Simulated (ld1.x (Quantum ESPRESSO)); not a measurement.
# Zn: generating and testing a PAW potential

Task: generate the file, and judge it by its errors in other configurations, its logarithmic derivatives, its ghosts and its cutoff.

Program: ld1.x (Quantum ESPRESSO) 7.5. Reference atom: PBE, scalar-relativistic, spherical and spin-unpolarised. All values are calculated.

## Step 1: Starting point

The settings as typed:

| Property | Result |
| --- | --- |
| element | zinc (Zn, Z = 30) |
| type | PAW |
| frozen core | [Ar] |
| valence charge | 12 |
| reference configuration | 3d10 4s1.75 4p0.25 |
| partial waves | 4s (bound): rcut 1.50, rcutus 1.70 bohr; 4s channel at 0.25 Ry: rcut 1.50, rcutus 1.70 bohr; 4p (bound): rcut 3.20, rcutus 3.90 bohr; 4p channel at 0.3 Ry: rcut 3.20, rcutus 3.90 bohr; 3d (bound): rcut 1.15, rcutus 1.25 bohr; 3d channel at 1.2 Ry: rcut 1.15, rcutus 1.25 bohr |
| local potential | all-electron potential smoothed inside 3.05 bohr (lloc = -2) |
| core correction | not asked for |
| augmentation charge | GAUSS, radius 0.85 bohr |

## Step 2: Generation

Zn.in

```
 &input
   title='Zn', zed=30., rel=1, dft='PBE', iswitch=3,
   config='[Ar] 3d10 4s1.75 4p0.25',
   nld=3, rlderiv=4.25, eminld=-3.0, emaxld=5.0, deld=0.02
 /
 &inputp
   pseudotype=3, lpaw=.true., tm=.true., lloc=-2, rcloc=3.05,
   nlcc=.false.,
   which_augfun='GAUSS', rmatch_augfun=0.85,
   file_pseudopw='Zn.UPF', file_wfcaegen='ae.wfc', file_wfcncgen='nc.wfc', file_beta='beta', file_chi='chi', file_wfcusgen='us.wfc'
 /
6
4S  1  0   1.75   0.00  1.50  1.70  0.0
4S  1  0   0.00   0.25  1.50  1.70  0.0
4P  2  1   0.25   0.00  3.20  3.90  0.0
4P  2  1   0.00   0.30  3.20  3.90  0.0
3D  3  2  10.00   0.00  1.15  1.25  0.0
3D  3  2   0.00   1.20  1.15  1.25  0.0
 &test
   configts(1)='3d10 4s1.75 4p0.25'
 /
```

Command:

```sh
$ ld1.x < Zn.in > Zn.out
```

Output in Zn.out (without the banner and most projector matrices):

```text
     Program LD1 v.7.5
     --------------------------- All-electron run ----------------------------

     Zn
     scalar relativistic calculation

     atomic number is 30.00
     dft =PBE   lsd =0 sic =0 latt =0  beta=0.20 tr2=1.0E-14
     Exchange-correlation= PBE
                           (   1   4   3   4   0   0   0)
     mesh =1201 r(mesh) =  99.36527 a.u. xmin = -7.00 dx = 0.01250
     1 Ry =  13.60569312 eV, c = 137.03599908

     n l     nl                  e(Ry)          e(Ha)          e(eV)
     1 0     1S 1( 2.00)      -700.1745      -350.0873     -9526.3595
     2 0     2S 1( 2.00)       -85.1792       -42.5896     -1158.9224
     2 1     2P 1( 6.00)       -73.8383       -36.9191     -1004.6208
     3 0     3S 1( 2.00)        -9.5438        -4.7719      -129.8506
     3 1     3P 1( 6.00)        -6.1756        -3.0878       -84.0228
     3 2     3D 1(10.00)        -0.7901        -0.3950       -10.7495
     4 0     4S 1( 1.75)        -0.4692        -0.2346        -6.3844
     4 1     4P 1( 0.25)        -0.1038        -0.0519        -1.4119

     final scf error:  8.7E-15 reached in  30 iterations

     Etot =   -3591.950594 Ry,   -1795.975297 Ha,  -48870.977493 eV

     Ekin =    3649.141274 Ry,    1824.570637 Ha,   49649.096342 eV
     Encl =   -8654.287185 Ry,   -4327.143592 Ha, -117747.575631 eV
     Eh   =    1556.182788 Ry,     778.091394 Ha,   21172.945453 eV
     Exc  =    -142.987471 Ry,     -71.493736 Ha,   -1945.443657 eV

     normalization and overlap integrals

     s(1S/1S) =  1.000000  <r> =   0.0503  <r2> =    0.0034  r(max) =   0.0329
     s(2S/2S) =  1.000000  <r> =   0.2262  <r2> =    0.0604  r(max) =   0.1894
     s(2P/2P) =  1.000000  <r> =   0.1983  <r2> =    0.0482  r(max) =   0.1513
     s(3S/3S) =  1.000000  <r> =   0.6810  <r2> =    0.5361  r(max) =   0.5908
     s(3P/3P) =  1.000000  <r> =   0.7133  <r2> =    0.6015  r(max) =   0.5908
     s(3D/3D) =  1.000000  <r> =   0.9093  <r2> =    1.1240  r(max) =   0.5691
     s(4S/4S) =  1.000000  <r> =   2.6282  <r2> =    8.1176  r(max) =   2.0882
     s(4P/4P) =  1.000000  <r> =   4.2811  <r2> =   22.6777  r(max) =   3.0383

     ------------------------ End of All-electron run ------------------------

     --------------------- Generating PAW atomic setup --------------------

      Generating local potential from pseudized AE potential:
      Matching radius rcloc =   3.0500
      Enforcing V''(0)=0 (lloc=-2)

      Local pseudo, rcloc= 3.077 Estimated cut-off energy=     3.24 Ry

      Computing core charge for PAW:

       r > 0.33 : true rho core
       r < 0.33 : rho core = a sin(br)/r    a=  58.11  b=   7.23

      Integrated core pseudo-charge :  11.01
      Wfc-us  4S rcutus= 1.688  Estimated cut-off energy=    14.59 Ry
      Wfc-us  4S rcutus= 1.688  Estimated cut-off energy=    15.44 Ry
      Wfc-us  4P rcutus= 3.853  Estimated cut-off energy=     5.17 Ry
      Wfc-us  4P rcutus= 3.853  Estimated cut-off energy=     7.16 Ry
      Wfc-us  3D rcutus= 1.251  Estimated cut-off energy=    74.25 Ry
      Wfc-us  3D rcutus= 1.251  Estimated cut-off energy=   114.01 Ry

     Required augmentation: GAUSS   radius:    0.850000
     Message from routine us2paw:
     GAUSS augmentation functions are ususally harder than BESSEL; use BESSEL instead unless you have discontinuity in local potential

     Estimated PAW energy = -243.669526 Ryd

     The PAW screened D coefficients
    -0.08054    -0.05936     0.00000     0.00000     0.00000     0.00000
    -0.05936    -0.03458     0.00000     0.00000     0.00000     0.00000
     0.00000     0.00000    -0.02798    -0.02584     0.00000     0.00000
     0.00000     0.00000    -0.02584    -0.02323     0.00000     0.00000
     0.00000     0.00000     0.00000     0.00000    -5.76552    -3.06937
     0.00000     0.00000     0.00000     0.00000    -3.06937    -2.46462

     The PAW descreened D coefficients (US)
    -0.22759    -0.25444     0.00000     0.00000     0.00000     0.00000
    -0.25444    -0.29185     0.00000     0.00000     0.00000     0.00000
     0.00000     0.00000    -0.15397    -0.11689     0.00000     0.00000
     0.00000     0.00000    -0.11689    -0.09868     0.00000     0.00000
     0.00000     0.00000     0.00000     0.00000    -3.28012    -1.66381
     0.00000     0.00000     0.00000     0.00000    -1.66381    -1.64689

     ------------------- End of pseudopotential generation -------------------

     [... the all-electron block is printed once more ...]


     Computing logarithmic derivative in   4.23157
     Computing logarithmic derivative in   4.23157
     Computing the partial wave expansion
     R is outside the sphere for l=    0 j= 0.00
     R is outside the sphere for l=    0 j= 0.00
     R is outside the sphere for l=    1 j= 0.00
     R is outside the sphere for l=    1 j= 0.00
     R is outside the sphere for l=    2 j= 0.00
     R is outside the sphere for l=    2 j= 0.00

     ---------------------- Testing the pseudopotential ----------------------

     Zn
     scalar relativistic calculation

     atomic number is 30.00   valence charge is 12.00
     dft = SLA  PW   PBX  PBC   lsd =0 sic =0 latt =0  beta=0.20 tr2=1.0E-14
     mesh =1201 r(mesh) =  99.36527 xmin = -7.00 dx = 0.01250

     n l     nl             e AE (Ry)        e PS (Ry)    De AE-PS (Ry)
     3 2     3D   1(10.00)       -0.79007       -0.79008        0.00000
     1 0     4S   1( 1.75)       -0.46925       -0.46925        0.00000
     2 1     4P   1( 0.25)       -0.10377       -0.10377        0.00000

     eps = 2.5E-15  iter =  4

     Etot =   -3591.950594 Ry,   -1795.975297 Ha,  -48870.977493 eV
     Etotps =  -243.669528 Ry,    -121.834764 Ha,   -3315.292819 eV

     Ekin =     226.426382 Ry,     113.213191 Ha,    3080.687867 eV
     Encl =    -449.537891 Ry,    -224.768945 Ha,   -6116.274587 eV
     Ehrt =     122.429449 Ry,      61.214725 Ha,    1665.737517 eV
     Ecxc =    -142.987468 Ry,     -71.493734 Ha,   -1945.443617 eV

     ---------------------- End of pseudopotential test ----------------------
```

Run time: 3.5 s. Hardware: 1 thread of Neoverse-N1, shared host. (Generation and the later configuration tests together.)

Partial waves on a coarse radial grid (AE all-electron, PS pseudo):

| r (bohr) | 4s AE | 4s PS | 4p AE | 4p PS |
| --- | --- | --- | --- | --- |
| 0.195 | 0.1393 | 0.0198 | 0.0511 | 0.0066 |
| 0.390 | -0.2124 | 0.0522 | -0.1286 | 0.0261 |
| 0.585 | -0.2584 | 0.1065 | -0.1540 | 0.0572 |
| 0.780 | -0.0768 | 0.1852 | -0.0763 | 0.0979 |
| 0.975 | 0.1483 | 0.2839 | 0.0301 | 0.1457 |
| 1.170 | 0.3412 | 0.3920 | 0.1326 | 0.1978 |
| 1.365 | 0.4838 | 0.4951 | 0.2212 | 0.2514 |
| 1.560 | 0.5787 | 0.5793 | 0.2940 | 0.3034 |
| 1.755 | 0.6345 | 0.6345 | 0.3520 | 0.3515 |
| 1.950 | 0.6600 | 0.6600 | 0.3971 | 0.3936 |
| 2.145 | 0.6632 | 0.6632 | 0.4313 | 0.4284 |
| 2.340 | 0.6501 | 0.6501 | 0.4560 | 0.4553 |
| 2.535 | 0.6255 | 0.6255 | 0.4728 | 0.4740 |
| 2.730 | 0.5935 | 0.5935 | 0.4830 | 0.4854 |
| 2.925 | 0.5568 | 0.5568 | 0.4876 | 0.4902 |
| 3.120 | 0.5177 | 0.5177 | 0.4877 | 0.4897 |
| 3.315 | 0.4778 | 0.4778 | 0.4841 | 0.4852 |
| 3.510 | 0.4383 | 0.4383 | 0.4776 | 0.4780 |
| 3.705 | 0.4001 | 0.4001 | 0.4688 | 0.4688 |
| 3.900 | 0.3636 | 0.3636 | 0.4582 | 0.4582 |
| 4.095 | 0.3294 | 0.3294 | 0.4462 | 0.4462 |
| 4.290 | 0.2974 | 0.2974 | 0.4333 | 0.4333 |
| 4.485 | 0.2679 | 0.2679 | 0.4196 | 0.4196 |
| 4.680 | 0.2408 | 0.2408 | 0.4054 | 0.4054 |
| 4.875 | 0.2160 | 0.2160 | 0.3909 | 0.3909 |
| 5.070 | 0.1934 | 0.1934 | 0.3763 | 0.3763 |

## Step 3: Testing the new file in other configurations

Zn.test.in

```
 &input
   title='Zn', zed=30., rel=1, dft='PBE', iswitch=2,
   config='[Ar] 3d10 4s1.75 4p0.25'
 /
 &test
   file_pseudo='Zn.UPF', nconf=8,
   configts(1)='3d10 4s1.75 4p0.25',
   configts(2)='3d10 4s2 4p0',
   configts(3)='3d10 4s1 4p0',
   configts(4)='3d10 4s0 4p0',
   configts(5)='3d9 4s0 4p0',
   configts(6)='3d10 4s1.5 4p0',
   configts(7)='3d10 4s0 4p2',
   configts(8)='3d8 4s0 4p0'
 /
```

Command:

```sh
$ ld1.x < Zn.test.in > Zn.test.out
```

Zn.test.out, the pseudopotential blocks, each with the warnings that came before it:

```text
     ---------------------- Testing the pseudopotential ----------------------

     Zn
     scalar relativistic calculation

     atomic number is 30.00   valence charge is 12.00
     dft =SLA  PW   PBX  PBC   lsd =0 sic =0 latt =0  beta=0.20 tr2=1.0E-14
     mesh =1201 r(mesh) =  99.36527 xmin = -7.00 dx = 0.01250

     n l     nl             e AE (Ry)        e PS (Ry)    De AE-PS (Ry)
     3 2     3D   1(10.00)       -0.79007       -0.79008        0.00000
     1 0     4S   1( 1.75)       -0.46925       -0.46925        0.00000
     2 1     4P   1( 0.25)       -0.10377       -0.10377        0.00000

     eps = 2.4E-15  iter =  4

     Etot =   -3591.950594 Ry,   -1795.975297 Ha,  -48870.977493 eV
     Etotps =  -243.669528 Ry,    -121.834764 Ha,   -3315.292819 eV

     Ekin =     226.426382 Ry,     113.213191 Ha,    3080.687867 eV
     Encl =    -449.537891 Ry,    -224.768945 Ha,   -6116.274587 eV
     Ehrt =     122.429449 Ry,      61.214725 Ha,    1665.737518 eV
     Ecxc =    -142.987468 Ry,     -71.493734 Ha,   -1945.443617 eV

     ---------------------- End of pseudopotential test ----------------------

     ---------------------- Testing the pseudopotential ----------------------

     Zn
     [...]
     n l     nl             e AE (Ry)        e PS (Ry)    De AE-PS (Ry)
     3 2     3D   1(10.00)       -0.74529       -0.74555        0.00026
     1 0     4S   1( 2.00)       -0.43941       -0.43936       -0.00005
     2 1     4P   1( 0.00)       -0.08200       -0.08198       -0.00002

     eps = 4.2E-15  iter =  9

     Etot =   -3592.040867 Ry,   -1796.020433 Ha,  -48872.205716 eV
     Etotps =  -243.759801 Ry,    -121.879900 Ha,   -3316.521043 eV
     dEtot_ae =      -0.090273 Ry
     dEtot_ps =      -0.090273 Ry,   Delta E=       0.000000 Ry

     [...]
     ---------------------- End of pseudopotential test ----------------------

     ---------------------- Testing the pseudopotential ----------------------

     Zn
     [...]
     n l     nl             e AE (Ry)        e PS (Ry)    De AE-PS (Ry)
     3 2     3D   1(10.00)       -1.45234       -1.45109       -0.00125
     1 0     4S   1( 1.00)       -1.02881       -1.02903        0.00023
     2 1     4P   1( 0.00)       -0.57164       -0.57181        0.00017

     eps = 4.9E-16  iter =  9

     Etot =   -3591.314101 Ry,   -1795.657050 Ha,  -48862.317563 eV
     Etotps =  -243.032863 Ry,    -121.516432 Ha,   -3306.630554 eV
     dEtot_ae =       0.636493 Ry
     dEtot_ps =       0.636665 Ry,   Delta E=      -0.000172 Ry

     [...]
     ---------------------- End of pseudopotential test ----------------------

     Warning: n=3, l=2 expected 0 nodes, found 1
     ---------------------- Testing the pseudopotential ----------------------

     Zn
     [...]
     n l     nl             e AE (Ry)        e PS (Ry)    De AE-PS (Ry)
     3 2     3D   1(10.00)       -2.26787       -2.26530       -0.00258
     1 0     4S   1( 0.00)       -1.69262       -1.69274        0.00013
     2 1     4P   1( 0.00)       -1.15083       -1.15189        0.00106

     eps = 8.1E-16  iter =  9

     Etot =   -3589.958585 Ry,   -1794.979293 Ha,  -48843.874834 eV
     Etotps =  -241.677015 Ry,    -120.838508 Ha,   -3288.183307 eV
     dEtot_ae =       1.992009 Ry
     dEtot_ps =       1.992512 Ry,   Delta E=      -0.000504 Ry

     [...]
     ---------------------- End of pseudopotential test ----------------------

     ---------------------- Testing the pseudopotential ----------------------

     Zn
     [...]
     n l     nl             e AE (Ry)        e PS (Ry)    De AE-PS (Ry)
     3 2     3D   1( 9.00)       -3.72772       -3.76765        0.03993  !
     1 0     4S   1( 0.00)       -2.61361       -2.61826        0.00465
     2 1     4P   1( 0.00)       -1.95828       -1.97559        0.01732  !

     eps = 7.1E-15  iter = 12

     Etot =   -3586.979404 Ry,   -1793.489702 Ha,  -48803.341013 eV
     Etotps =  -238.682719 Ry,    -119.341360 Ha,   -3247.443830 eV
     dEtot_ae =       4.971190 Ry
     dEtot_ps =       4.986809 Ry,   Delta E=      -0.015619 Ry

     [...]
     ---------------------- End of pseudopotential test ----------------------

     ---------------------- Testing the pseudopotential ----------------------

     Zn
     [...]
     n l     nl             e AE (Ry)        e PS (Ry)    De AE-PS (Ry)
     3 2     3D   1(10.00)       -1.08333       -1.08286       -0.00047
     1 0     4S   1( 1.50)       -0.72323       -0.72333        0.00010
     2 1     4P   1( 0.00)       -0.31180       -0.31183        0.00003

     eps = 7.6E-15  iter =  8

     Etot =   -3591.751244 Ry,   -1795.875622 Ha,  -48868.265197 eV
     Etotps =  -243.470136 Ry,    -121.735068 Ha,   -3312.579952 eV
     dEtot_ae =       0.199350 Ry
     dEtot_ps =       0.199392 Ry,   Delta E=      -0.000042 Ry

     [...]
     ---------------------- End of pseudopotential test ----------------------

     ---------------------- Testing the pseudopotential ----------------------

     Zn
     [...]
     n l     nl             e AE (Ry)        e PS (Ry)    De AE-PS (Ry)
     3 2     3D   1(10.00)       -1.04121       -1.03921       -0.00199
     1 0     4S   1( 0.00)       -0.62419       -0.62431        0.00012
     2 1     4P   1( 2.00)       -0.21038       -0.21041        0.00003

     eps = 2.9E-15  iter = 11

     Etot =   -3591.264871 Ry,   -1795.632436 Ha,  -48861.647761 eV
     Etotps =  -242.983638 Ry,    -121.491819 Ha,   -3305.960815 eV
     dEtot_ae =       0.685723 Ry
     dEtot_ps =       0.685890 Ry,   Delta E=      -0.000167 Ry

     [...]
     ---------------------- End of pseudopotential test ----------------------

     Warning: n=2, l=1 expected 0 nodes, found 1
     ---------------------- Testing the pseudopotential ----------------------

     Zn
     [...]
     n l     nl             e AE (Ry)        e PS (Ry)    De AE-PS (Ry)
     3 2     3D   1( 8.00)       -5.39104       -5.52419        0.13315  !
     1 0     4S   1( 0.00)       -3.64200       -3.67578        0.03378  !
     2 1     4P   1( 0.00)       -2.88474       -2.95144        0.06671  !

     eps = 7.9E-15  iter = 12

     Etot =   -3582.436132 Ry,   -1791.218066 Ha,  -48741.526649 eV
     Etotps =  -234.056940 Ry,    -117.028470 Ha,   -3184.506900 eV
     dEtot_ae =       9.514462 Ry
     dEtot_ps =       9.612588 Ry,   Delta E=      -0.098126 Ry

     [...]
     ---------------------- End of pseudopotential test ----------------------
```

The tests as a table, with energies relative to 3d10 4s1.75 4p0.25. A star marks tests that logged a warning. The frozen-core shift comes from a second all-electron run, not shown, with the core orbitals held at their reference shape; it is that run's ΔE less the relaxed one.

| valence configuration | charge | ΔE all-electron (eV) | error AE − PS (meV) | frozen-core shift (meV) |
| --- | --- | --- | --- | --- |
| 3d10 4s2 4p0 | 0 | -1.228 | 0.0 | -0.1 |
| 3d10 4s1 4p0 | +1 | 8.660 | -2.3 | +2.0 |
| 3d10 4s0 4p0 * | +2 | 27.103 | -6.9 | +8.7 |
| 3d9 4s0 4p0 | +3 | 67.636 | -213 | +163 |
| 3d10 4s1.5 4p0 | +0.5 | 2.712 | -0.6 | +0.5 |
| 3d10 4s0 4p2 | 0 | 9.330 | -2.3 | +2.6 |
| 3d8 4s0 4p0 * | +4 | 129.451 | -1335 | +968 |

## Step 4: Does it scatter like the atom?

Taken from the files of the generation run. The phase is arctan(r·u′/u) with u = r·R, unwrapped, with energies in Ry. A pole is an energy at which the radial function vanishes at the test radius. The pseudo phase is shifted by a multiple of π to meet the all-electron one at the reference energy. Levels narrower than the energy grid can be missing from the poles. Left out: s, where the overlap operator is not positive , so their phases aren't trusted. The last column is the largest difference on the grid between −1 and +1 Ry.

| channel | radius (bohr) | reference (Ry) | poles AE | poles PS | window around the reference with phases within 0.05 rad (Ry) | largest difference near zero (rad) |
| --- | --- | --- | --- | --- | --- | --- |
| p | 4.23 | -0.10 | 0.26, 2.67 | 0.26, 2.55 | below 1.1 | 0.003 |
| d | 4.23 | -0.79 | -0.79, 1.24, 3.89 | -0.79, 1.24, 3.99 | below 2.3 | 0.003 |

Phases (rad) along the scan:

| E (Ry) | p AE | p PS | d AE | d PS |
| --- | --- | --- | --- | --- |
| -3.00 | 1.431 | 1.431 | 1.437 | 1.437 |
| -2.52 | 1.417 | 1.417 | 1.425 | 1.425 |
| -2.04 | 1.398 | 1.398 | 1.410 | 1.410 |
| -1.56 | 1.370 | 1.370 | 1.389 | 1.389 |
| -1.08 | 1.321 | 1.320 | 1.354 | 1.354 |
| -0.60 | 1.193 | 1.192 | -1.833 | -1.833 |
| -0.12 | -0.422 | -0.422 | -1.976 | -1.975 |
| 0.36 | -1.633 | -1.633 | -2.843 | -2.840 |
| 0.84 | -1.901 | -1.905 | -4.502 | -4.502 |
| 1.32 | -3.426 | -3.547 | -4.740 | -4.740 |
| 1.80 | -4.491 | -4.519 | -4.901 | -4.900 |
| 2.28 | -4.649 | -4.668 | -5.538 | -5.500 |
| 2.76 | -4.725 | -4.743 | -7.533 | -7.510 |
| 3.24 | -4.790 | -4.810 | -7.754 | -7.744 |
| 3.72 | -4.886 | -4.909 | -7.833 | -7.824 |
| 4.20 | -5.228 | -5.197 | -7.888 | -7.875 |
| 4.68 | -7.342 | -6.961 | -7.950 | -7.926 |

## Step 5: Plane-wave convergence, by spherical Bessel functions

This step uses the generator's waves and projectors in a separate script. Basis: spherical Bessel functions vanishing at 20 bohr, q² up to the cutoff; potential fixed at the reference.

No cutoffs are read. The overlap operator is not positive in s (lowest eigenvalue -0.323), so the test is not defined there. The ghost test is not conclusive.

## Step 6: Outcome

| quantity | value |
| --- | --- |
| cutoffs | not determined |
| bound ghosts | not determined |
| largest test error (AE − PS) | -1335 meV, for 3d8 4s0 4p0 (one of 2 tests with a warning) |
| largest phase difference near zero energy, channels read | 0.003 rad |
| lowest eigenvalue of the overlap (Bessel basis) | -0.323 (s) |

**Reading.** The overlap operator is not positive definite in s, so a plane-wave run would break down once the basis is large enough. By total energies transferability is poor: the largest error is 1335 meV on 129.5 eV, for 3d8 4s0 4p0. That test lies far up in energy; among those under 40 eV, nearer to bonding, the largest error is 6.9 meV. Freezing the core accounts for most of it. No cutoffs are read. Ghosts could not be judged. All of this concerns the isolated atom, not yet a solid.
